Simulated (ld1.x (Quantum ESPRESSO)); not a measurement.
# Pseudopotential generation for Ag: ultrasoft, LDA (PW92), part 2 of 2

Aim: build the potential from the settings below, then test how well it stands in for the atom: other configurations, scattering, ghost states and the plane-wave cutoff that it needs.

ld1.x (Quantum ESPRESSO) 7.5; LDA (PW92), scalar-relativistic. Step numbers count through all parts.

### Step 3. Transferability test

Ag.test.in

```
 &input
   title='Ag', zed=47., rel=1, dft='PW', iswitch=2,
   config='[Kr] 4d10 5s1 5p0'
 /
 &test
   file_pseudo='Ag.UPF', nconf=10,
   configts(1)='4p6 4d10 5s1 5p0',
   configts(2)='4p6 4d10 5s0 5p0',
   configts(3)='4p6 4d9 5s0 5p0',
   configts(4)='4p6 4d8 5s0 5p0',
   configts(5)='4p6 4d7 5s0 5p0',
   configts(6)='4p6 4d9 5s1 5p0',
   configts(7)='4p6 4d10 5s0 5p1',
   configts(8)='4p6 4d9 5s2 5p0',
   configts(9)='4p6 4d10 5s1 5p0', lsdts(9)=1,
   configts(10)='4p6 4d9 5s0 5p0', lsdts(10)=1
 /
```

On the command line:

```bash
ld1.x < Ag.test.in > Ag.test.out
```

Ag.test.out, the pseudopotential blocks:

```text
     ---------------------- Testing the pseudopotential ----------------------

     Ag
     scalar relativistic calculation

     atomic number is 47.00   valence charge is 17.00
     dft =PW   lsd =0 sic =0 latt =0  beta=0.20 tr2=1.0E-14
     mesh =1237 r(mesh) =  99.46963 xmin = -7.00 dx = 0.01250

     n l     nl             e AE (Ry)        e PS (Ry)    De AE-PS (Ry)
     2 1     4P   1( 6.00)       -4.31201       -4.31201       -0.00000
     3 2     4D   1(10.00)       -0.56316       -0.56316        0.00000
     1 0     5S   1( 1.00)       -0.34639       -0.34639        0.00000
     3 1     5P   1( 0.00)       -0.06192       -0.06192       -0.00000

     eps = 4.1E-16  iter =  4

     Etot =  -10622.268280 Ry,   -5311.134140 Ha, -144523.322487 eV
     Etotps =  -224.660935 Ry,    -112.330467 Ha,   -3056.667736 eV

     Ekin =      57.461239 Ry,      28.730619 Ha,     781.799983 eV
     Encl =    -494.871745 Ry,    -247.435872 Ha,   -6733.073095 eV
     Ehrt =     199.233013 Ry,      99.616507 Ha,    2710.703241 eV
     Ecxc =     -23.793579 Ry,     -11.896790 Ha,    -323.728137 eV
     (Ecc =      -0.279044 Ry,      -0.139522 Ha,      -3.796587 eV)
     Epseu=      37.310137 Ry,      18.655068 Ha,     507.630271 eV

     ---------------------- End of pseudopotential test ----------------------

     ---------------------- Testing the pseudopotential ----------------------

     Ag
     [...]
     n l     nl             e AE (Ry)        e PS (Ry)    De AE-PS (Ry)
     2 1     4P   1( 6.00)       -4.92339       -4.92251       -0.00088
     3 2     4D   1(10.00)       -1.17009       -1.17014        0.00006
     1 0     5S   1( 0.00)       -0.85398       -0.85414        0.00016
     3 1     5P   1( 0.00)       -0.47141       -0.47152        0.00011

     eps = 1.7E-15  iter =  7

     Etot =  -10621.673289 Ry,   -5310.836645 Ha, -144515.227224 eV
     Etotps =  -224.065781 Ry,    -112.032890 Ha,   -3048.570249 eV
     dEtot_ae =       0.594991 Ry
     dEtot_ps =       0.595154 Ry,   Delta E=      -0.000164 Ry

     [...]
     ---------------------- End of pseudopotential test ----------------------

     ---------------------- Testing the pseudopotential ----------------------

     Ag
     [...]
     n l     nl             e AE (Ry)        e PS (Ry)    De AE-PS (Ry)
     2 1     4P   1( 6.00)       -5.96126       -5.96187        0.00062
     3 2     4D   1( 9.00)       -2.14255       -2.14397        0.00142
     1 0     5S   1( 0.00)       -1.55281       -1.55306        0.00025
     3 1     5P   1( 0.00)       -1.06417       -1.06541        0.00124

     eps = 2.4E-15  iter =  7

     Etot =  -10620.028009 Ry,   -5310.014005 Ha, -144492.842053 eV
     Etotps =  -222.419753 Ry,    -111.209876 Ha,   -3026.174901 eV
     dEtot_ae =       2.240271 Ry
     dEtot_ps =       2.241182 Ry,   Delta E=      -0.000912 Ry

     [...]
     ---------------------- End of pseudopotential test ----------------------

     ---------------------- Testing the pseudopotential ----------------------

     Ag
     [...]
     n l     nl             e AE (Ry)        e PS (Ry)    De AE-PS (Ry)
     2 1     4P   1( 6.00)       -7.12416       -7.13257        0.00841  !
     3 2     4D   1( 8.00)       -3.23195       -3.23782        0.00587  !
     1 0     5S   1( 0.00)       -2.33348       -2.33326       -0.00022
     3 1     5P   1( 0.00)       -1.75139       -1.75533        0.00394

     eps = 3.6E-15  iter = 13

     Etot =  -10617.349836 Ry,   -5308.674918 Ha, -144456.403643 eV
     Etotps =  -219.738075 Ry,    -109.869037 Ha,   -2989.688816 eV
     dEtot_ae =       4.918444 Ry
     dEtot_ps =       4.922860 Ry,   Delta E=      -0.004416 Ry

     [...]
     ---------------------- End of pseudopotential test ----------------------

     ---------------------- Testing the pseudopotential ----------------------

     Ag
     [...]
     n l     nl             e AE (Ry)        e PS (Ry)    De AE-PS (Ry)
     2 1     4P   1( 6.00)       -8.38813       -8.42420        0.03607  !
     3 2     4D   1( 7.00)       -4.41818       -4.44143        0.02325  !
     1 0     5S   1( 0.00)       -3.18283       -3.18073       -0.00209
     3 1     5P   1( 0.00)       -2.51556       -2.52327        0.00771  !

     eps = 7.8E-15  iter = 20

     Etot =  -10613.532756 Ry,   -5306.766378 Ha, -144404.469635 eV
     Etotps =  -215.908175 Ry,    -107.954088 Ha,   -2937.580378 eV
     dEtot_ae =       8.735523 Ry
     dEtot_ps =       8.752759 Ry,   Delta E=      -0.017236 Ry

     [...]
     ---------------------- End of pseudopotential test ----------------------

     ---------------------- Testing the pseudopotential ----------------------

     Ag
     [...]
     n l     nl             e AE (Ry)        e PS (Ry)    De AE-PS (Ry)
     2 1     4P   1( 6.00)       -5.23836       -5.24008        0.00172
     3 2     4D   1( 9.00)       -1.43133       -1.43271        0.00138
     1 0     5S   1( 1.00)       -0.96610       -0.96613        0.00003
     3 1     5P   1( 0.00)       -0.55371       -0.55421        0.00049

     eps = 2.3E-16  iter =  9

     Etot =  -10621.284860 Ry,   -5310.642430 Ha, -144509.942377 eV
     Etotps =  -223.676920 Ry,    -111.838460 Ha,   -3043.279530 eV
     dEtot_ae =       0.983420 Ry
     dEtot_ps =       0.984015 Ry,   Delta E=      -0.000595 Ry

     [...]
     ---------------------- End of pseudopotential test ----------------------

     ---------------------- Testing the pseudopotential ----------------------

     Ag
     [...]
     n l     nl             e AE (Ry)        e PS (Ry)    De AE-PS (Ry)
     2 1     4P   1( 6.00)       -4.45774       -4.45860        0.00086
     3 2     4D   1(10.00)       -0.70530       -0.70533        0.00003
     1 0     5S   1( 0.00)       -0.44488       -0.44504        0.00016
     3 1     5P   1( 1.00)       -0.13623       -0.13618       -0.00006

     eps = 1.8E-15  iter = 12

     Etot =  -10621.972929 Ry,   -5310.986465 Ha, -144519.304037 eV
     Etotps =  -224.365448 Ry,    -112.182724 Ha,   -3052.647428 eV
     dEtot_ae =       0.295351 Ry
     dEtot_ps =       0.295487 Ry,   Delta E=      -0.000137 Ry

     [...]
     ---------------------- End of pseudopotential test ----------------------

     ---------------------- Testing the pseudopotential ----------------------

     Ag
     [...]
     n l     nl             e AE (Ry)        e PS (Ry)    De AE-PS (Ry)
     2 1     4P   1( 6.00)       -4.59976       -4.60192        0.00216
     3 2     4D   1( 9.00)       -0.79912       -0.80042        0.00130
     1 0     5S   1( 2.00)       -0.42882       -0.42884        0.00002
     3 1     5P   1( 0.00)       -0.10072       -0.10091        0.00018

     eps = 1.4E-15  iter =  9

     Etot =  -10621.976579 Ry,   -5310.988289 Ha, -144519.353693 eV
     Etotps =  -224.368769 Ry,    -112.184385 Ha,   -3052.692620 eV
     dEtot_ae =       0.291701 Ry
     dEtot_ps =       0.292166 Ry,   Delta E=      -0.000465 Ry

     [...]
     ---------------------- End of pseudopotential test ----------------------

     ---------------------- Testing the pseudopotential ----------------------

     Ag
     [...]
     n l     nl             e AE (Ry)        e PS (Ry)    De AE-PS (Ry)
     2 1     4P   1( 3.00)       -4.30973       -4.31013        0.00041
     3 2     4D   1( 5.00)       -0.56678       -0.56689        0.00011
     1 0     5S   1( 1.00)       -0.36614       -0.36611       -0.00003
     3 1     5P   1( 0.00)       -0.07547       -0.07542       -0.00004
     2 1     4P   2( 3.00)       -4.30797       -4.30749       -0.00048
     3 2     4D   2( 5.00)       -0.55323       -0.55315       -0.00007
     1 0     5S   2( 0.00)       -0.31823       -0.31830        0.00007
     3 1     5P   2( 0.00)       -0.04187       -0.04193        0.00006

     eps = 6.3E-15  iter = 15

     Etot =  -10622.280122 Ry,   -5311.140061 Ha, -144523.483605 eV
     Etotps =  -224.672753 Ry,    -112.336376 Ha,   -3056.828528 eV
     dEtot_ae =      -0.011842 Ry
     dEtot_ps =      -0.011818 Ry,   Delta E=      -0.000024 Ry

     [...]
     ---------------------- End of pseudopotential test ----------------------

     ---------------------- Testing the pseudopotential ----------------------

     Ag
     [...]
     n l     nl             e AE (Ry)        e PS (Ry)    De AE-PS (Ry)
     2 1     4P   1( 3.00)       -5.98647       -5.99218        0.00571  !
     3 2     4D   1( 5.00)       -2.16610       -2.17065        0.00455
     1 0     5S   1( 0.00)       -1.56314       -1.56372        0.00058
     3 1     5P   1( 0.00)       -1.07095       -1.07280        0.00185
     2 1     4P   2( 3.00)       -5.93372       -5.92845       -0.00527  !
     3 2     4D   2( 4.00)       -2.11695       -2.11477       -0.00217
     1 0     5S   2( 0.00)       -1.54157       -1.54145       -0.00013
     3 1     5P   2( 0.00)       -1.05678       -1.05739        0.00061

     eps = 9.1E-15  iter = 11

     Etot =  -10620.040293 Ry,   -5310.020146 Ha, -144493.009178 eV
     Etotps =  -222.433719 Ry,    -111.216860 Ha,   -3026.364922 eV
     dEtot_ae =       2.227987 Ry
     dEtot_ps =       2.227216 Ry,   Delta E=       0.000771 Ry

     [...]
     ---------------------- End of pseudopotential test ----------------------
```

The tests as a table, with energies relative to 4p6 4d10 5s1 5p0. Spin-polarised rows fill open shells by Hund's rule and count from the unpolarised reference.

```tsv
valence configuration	charge	ΔE all-electron (eV)	error AE − PS (meV)
4p6 4d10 5s0 5p0	+1	8.095	-2.2
4p6 4d9 5s0 5p0	+2	30.480	-12
4p6 4d8 5s0 5p0	+3	66.919	-60
4p6 4d7 5s0 5p0	+4	118.853	-235
4p6 4d9 5s1 5p0	+1	13.380	-8.1
4p6 4d10 5s0 5p1	0	4.018	-1.9
4p6 4d9 5s2 5p0	0	3.969	-6.3
4p6 4d10 5s1 5p0 (spin-polarised)	0	-0.161	-0.3
4p6 4d9 5s0 5p0 (spin-polarised)	+2	30.313	+10
```

### Step 4. Scattering by logarithmic derivatives

Taken from the files of the generation run. The phase is arctan(r·u′/u) with u = r·R, unwrapped, with energies in Ry. A pole is an energy at which the radial function vanishes at the test radius. The pseudo phase is shifted by a multiple of π to meet the all-electron one at the reference energy. Levels narrower than the energy grid can be missing from the poles. Left out: p, where the overlap operator is not positive , so their phases aren't trusted. The last column is the largest difference on the grid between −1 and +1 Ry.

| channel | radius (bohr) | reference (Ry) | poles AE | poles PS | window around the reference with phases within 0.05 rad (Ry) | largest difference near zero (rad) |
| --- | --- | --- | --- | --- | --- | --- |
| s | 2.51 | -0.35 | 2.18 | 2.18 | the whole range | 0.000 |
| d | 2.51 | -0.56 | -0.28 | -0.28 | the whole range | 0.000 |

Phases (rad) along the scan:

```tsv
E (Ry)	d AE	d PS	s AE	s PS
-6.00	1.409	1.409	1.397	1.394
-5.48	1.402	1.402	1.385	1.384
-4.96	1.393	1.393	1.373	1.372
-4.44	1.383	1.383	1.358	1.357
-3.92	1.371	1.371	1.340	1.339
-3.40	1.355	1.355	1.317	1.316
-2.88	1.335	1.335	1.285	1.285
-2.36	1.307	1.307	1.240	1.240
-1.84	1.261	1.261	1.168	1.167
-1.32	1.159	1.159	1.035	1.034
-0.80	0.478	0.478	0.720	0.720
-0.28	-1.574	-1.574	-0.157	-0.157
0.24	-1.768	-1.768	-1.012	-1.012
0.76	-1.879	-1.879	-1.319	-1.319
1.28	-2.017	-2.018	-1.453	-1.453
1.80	-2.280	-2.282	-1.530	-1.530
2.32	-2.942	-2.952	-1.584	-1.584
2.84	-3.880	-3.892	-1.628	-1.629
3.36	-4.302	-4.310	-1.669	-1.671
3.88	-4.479	-4.485	-1.712	-1.717
4.40	-4.573	-4.579	-1.764	-1.776
4.92	-4.633	-4.640	-1.836	-1.869
```

### Step 5. Cutoff and ghost test in a Bessel basis

A separate test, outside the generator: the pseudo-atom's Hamiltonian at the reference potential is diagonalised in spherical Bessel functions j_l(qr) that vanish at 20 bohr, with q² up to the cutoff.

No cutoffs are read. The overlap operator is not positive in p (lowest eigenvalue -0.930), so the test is not defined there. Ghost test: ghost state, bound below the all-electron valence or empty levels of the same l: s at -94.8 eV (p not tested).

### Step 6. Results

The summary covers parts 1 to 2.

| quantity | value |
| --- | --- |
| cutoffs | not determined |
| bound ghosts | s at -94.81 eV |
| largest test error (AE − PS), unpolarised tests | -235 meV, for 4p6 4d7 5s0 5p0 |
| largest phase difference near zero energy, channels read | 0.000 rad |
| lowest eigenvalue of the overlap (Bessel basis) | -0.930 (p) |
| density cutoff estimated by the generator | 183 Ry |

In words: Close by lies the frozen 4s level (-95.1 eV). The overlap operator is not positive definite in p, so a plane-wave run would break down once the basis is large enough. By total energies transferability is fair for so large an energy: the largest error is 235 meV on 118.9 eV, for 4p6 4d7 5s0 5p0. That test lies far up in energy; among those under 40 eV, nearer to bonding, the largest error is 12 meV. No cutoffs are read. Near zero energy the phases of the channels with partial waves that could be evaluated agree within 0.001 rad.

The run behind this took 1.7 s (wall time) on one thread of Arm Neoverse V2. The machine was shared with other jobs.
